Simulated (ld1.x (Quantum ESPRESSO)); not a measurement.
# Cobalt: generating and testing a TM potential

Aim: build the potential from the settings below, then test how well it stands in for the atom: other configurations, scattering, ghost states and the plane-wave cutoff that it needs.

The numbers are computed with ld1.x (Quantum ESPRESSO) 7.5 (LDA (PW92), scalar-relativistic, spin-unpolarised reference atom).

## Step 1: The design

Typed settings, in words:

| Property | Result |
| --- | --- |
| element | cobalt (Co, Z = 27) |
| type | norm-conserving Troullier–Martins (Kleinman–Bylander form) |
| frozen core | [Ne] |
| valence charge | 17 |
| reference configuration | 3s2 3p6 3d7 4s1 4p1 |
| partial waves | 3s (bound): rc 0.95 bohr; 3p (bound): rc 0.85 bohr; 4f channel at 0.05 Ry: rc 1.30 bohr; 3d (bound): rc 1.65 bohr |
| occupied shells without a wave | 4p, 4s |
| local potential | the d channel |
| core correction | not asked for |

An earlier all-electron run gives the scale for the radii.

All-electron outer shells of the reference configuration (LDA (PW92), scalar-relativistic, ld1.x):

| shell | level (eV) | outermost node (bohr) | outermost maximum (bohr) |
| --- | --- | --- | --- |
| 2s | -898.84 | 0.08 | 0.21 |
| 2p | -771.20 | – | 0.17 |
| 3s | -103.72 | 0.31 | 0.67 |
| 3p | -67.36 | 0.28 | 0.68 |
| 3d | -10.25 | – | 0.66 |
| 4s | -6.83 | 0.96 | 2.26 |
| 4p | -2.26 | 1.05 | 3.05 |

## Step 2: Generation

The input, Co.in:

```
 &input
   title='Co', zed=27., rel=1, dft='PW', iswitch=3,
   config='[Ar] 3d7 4s1 4p1 4f-2',
   nld=4, rlderiv=1.80, eminld=-10.0, emaxld=5.0, deld=0.04
 /
 &inputp
   pseudotype=2, tm=.true., lloc=2,
   nlcc=.false.,
   file_pseudopw='Co.UPF', file_wfcaegen='ae.wfc', file_wfcncgen='nc.wfc', file_beta='beta', file_chi='chi'
 /
4
3S  1  0   2.00   0.00  0.95  0.95  0.0
3P  2  1   6.00   0.00  0.85  0.85  0.0
4F  4  3  -2.00   0.05  1.30  1.30  0.0
3D  3  2   7.00   0.00  1.65  1.65  0.0
 &test
   configts(1)='3s2 3p6 3d7 4s1 4p1'
 /
```

The run is started by

```console
ld1.x < Co.in > Co.out
```

The output, Co.out (without the banner and most projector matrices):

```text
     Program LD1 v.7.5
     --------------------------- All-electron run ----------------------------

     Co
     scalar relativistic calculation

     atomic number is 27.00
     dft =PW   lsd =0 sic =0 latt =0  beta=0.20 tr2=1.0E-14
     Exchange-correlation= PW
                           (   1   4   0   0   0   0   0)
     mesh =1193 r(mesh) =  99.89935 a.u. xmin = -7.00 dx = 0.01250
     1 Ry =  13.60569312 eV, c = 137.03599908

     n l     nl                  e(Ry)          e(Ha)          e(eV)
     1 0     1S 1( 2.00)      -557.0150      -278.5075     -7578.5753
     2 0     2S 1( 2.00)       -66.0633       -33.0317      -898.8374
     2 1     2P 1( 6.00)       -56.6823       -28.3412      -771.2024
     3 0     3S 1( 2.00)        -7.6230        -3.8115      -103.7166
     3 1     3P 1( 6.00)        -4.9510        -2.4755       -67.3623
     3 2     3D 1( 7.00)        -0.7535        -0.3768       -10.2525
     4 0     4S 1( 1.00)        -0.5022        -0.2511        -6.8330
     4 1     4P 1( 1.00)        -0.1658        -0.0829        -2.2562

     final scf error:  9.5E-15 reached in  28 iterations

     Etot =   -2781.229569 Ry,   -1390.614784 Ha,  -37840.556017 eV

     Ekin =    2815.870989 Ry,    1407.935495 Ha,   38311.876551 eV
     Encl =   -6664.324243 Ry,   -3332.162121 Ha,  -90672.750518 eV
     Eh   =    1180.901583 Ry,     590.450791 Ha,   16066.984542 eV
     Exc  =    -113.677898 Ry,     -56.838949 Ha,   -1546.666592 eV

     normalization and overlap integrals

     s(1S/1S) =  1.000000  <r> =   0.0563  <r2> =    0.0043  r(max) =   0.0370
     s(2S/2S) =  1.000000  <r> =   0.2560  <r2> =    0.0774  r(max) =   0.2131
     s(2P/2P) =  1.000000  <r> =   0.2252  <r2> =    0.0623  r(max) =   0.1723
     s(3S/3S) =  1.000000  <r> =   0.7753  <r2> =    0.6949  r(max) =   0.6731
     s(3P/3P) =  1.000000  <r> =   0.8171  <r2> =    0.7891  r(max) =   0.6816
     s(3D/3D) =  1.000000  <r> =   1.0590  <r2> =    1.5067  r(max) =   0.6648
     s(4S/4S) =  1.000000  <r> =   2.7871  <r2> =    9.0369  r(max) =   2.2629
     s(4P/4P) =  1.000000  <r> =   4.0092  <r2> =   19.2192  r(max) =   3.0546

     ------------------------ End of All-electron run ------------------------

     --------------------- Generating NC pseudopotential ---------------------

      Generating local pot.: lloc=2, matching radius rcloc =   1.6500

      Wfc   3S  rcut= 0.955  Using Troullier-Martins method

      Wfc   3P  rcut= 0.843  Using Troullier-Martins method

      Wfc   4F  rcut= 1.289  Using Troullier-Martins method

     ------------------- End of pseudopotential generation -------------------

     [... the all-electron block is printed once more ...]


     Computing logarithmic derivative in   1.79577

       Warning: n=1, l=0 expected 0 nodes, found 1
       Setting wfc to zero for this iteration
       (This warning will only be printed once per wavefunction)

       Warning: n=2, l=1 expected 0 nodes, found 1
       Setting wfc to zero for this iteration
       (This warning will only be printed once per wavefunction)

     Computing logarithmic derivative in   1.79577
     Computing the partial wave expansion
     R is outside the sphere for l=    0 j= 0.00
     R is outside the sphere for l=    1 j= 0.00
       no projector for channel:   2
     R is outside the sphere for l=    3 j= 0.00

     ---------------------- Testing the pseudopotential ----------------------

     Co
     scalar relativistic calculation

     atomic number is 27.00   valence charge is 17.00
     dft =PW   lsd =0 sic =0 latt =0  beta=0.20 tr2=1.0E-14
     mesh =1193 r(mesh) =  99.89935 xmin = -7.00 dx = 0.01250

     n l     nl             e AE (Ry)        e PS (Ry)    De AE-PS (Ry)
     1 0     3S   1( 2.00)       -7.62303       -7.62310        0.00007
     2 1     3P   1( 6.00)       -4.95104       -4.95118        0.00014
     3 2     3D   1( 7.00)       -0.75354       -0.75355        0.00000
     2 0     4S   1( 1.00)       -0.50221       -0.48102       -0.02119  !
     3 1     4P   1( 1.00)       -0.16583       -0.14733       -0.01850  !

     eps = 5.5E-15  iter = 23

     Etot =   -2781.229569 Ry,   -1390.614784 Ha,  -37840.556017 eV
     Etotps =  -283.086771 Ry,    -141.543386 Ha,   -3851.591740 eV

     Ekin =     140.331783 Ry,      70.165892 Ha,    1909.311179 eV
     Encl =    -679.376526 Ry,    -339.688263 Ha,   -9243.388524 eV
     Ehrt =     241.044238 Ry,     120.522119 Ha,    3279.573930 eV
     Ecxc =     -27.936807 Ry,     -13.968403 Ha,    -380.099620 eV
     Epseu=      42.850540 Ry,      21.425270 Ha,     583.011295 eV

     ---------------------- End of pseudopotential test ----------------------
```

It took 2 s on 1 thread, shared host. This counts the later configuration tests of the new file too.

Partial waves on a coarse radial grid (AE all-electron, PS pseudo):

| r (bohr) | 3d AE | 3d PS |
| --- | --- | --- |
| 0.082 | 0.0519 | 0.0060 |
| 0.165 | 0.2295 | 0.0463 |
| 0.248 | 0.4505 | 0.1441 |
| 0.330 | 0.6462 | 0.3000 |
| 0.413 | 0.7946 | 0.4996 |
| 0.495 | 0.8891 | 0.7052 |
| 0.578 | 0.9393 | 0.8853 |
| 0.660 | 0.9544 | 1.0084 |
| 0.742 | 0.9450 | 1.0666 |
| 0.825 | 0.9190 | 1.0650 |
| 0.908 | 0.8826 | 1.0190 |
| 0.990 | 0.8407 | 0.9490 |
| 1.072 | 0.7959 | 0.8708 |
| 1.155 | 0.7496 | 0.7943 |
| 1.238 | 0.7036 | 0.7263 |
| 1.320 | 0.6594 | 0.6687 |
| 1.402 | 0.6168 | 0.6196 |
| 1.485 | 0.5758 | 0.5763 |
| 1.568 | 0.5370 | 0.5370 |
| 1.650 | 0.5008 | 0.5008 |
| 1.733 | 0.4664 | 0.4664 |
| 1.815 | 0.4346 | 0.4346 |
| 1.898 | 0.4045 | 0.4045 |
| 1.980 | 0.3768 | 0.3768 |
| 2.062 | 0.3509 | 0.3509 |
| 2.145 | 0.3264 | 0.3264 |

[end of part 1 of 2]
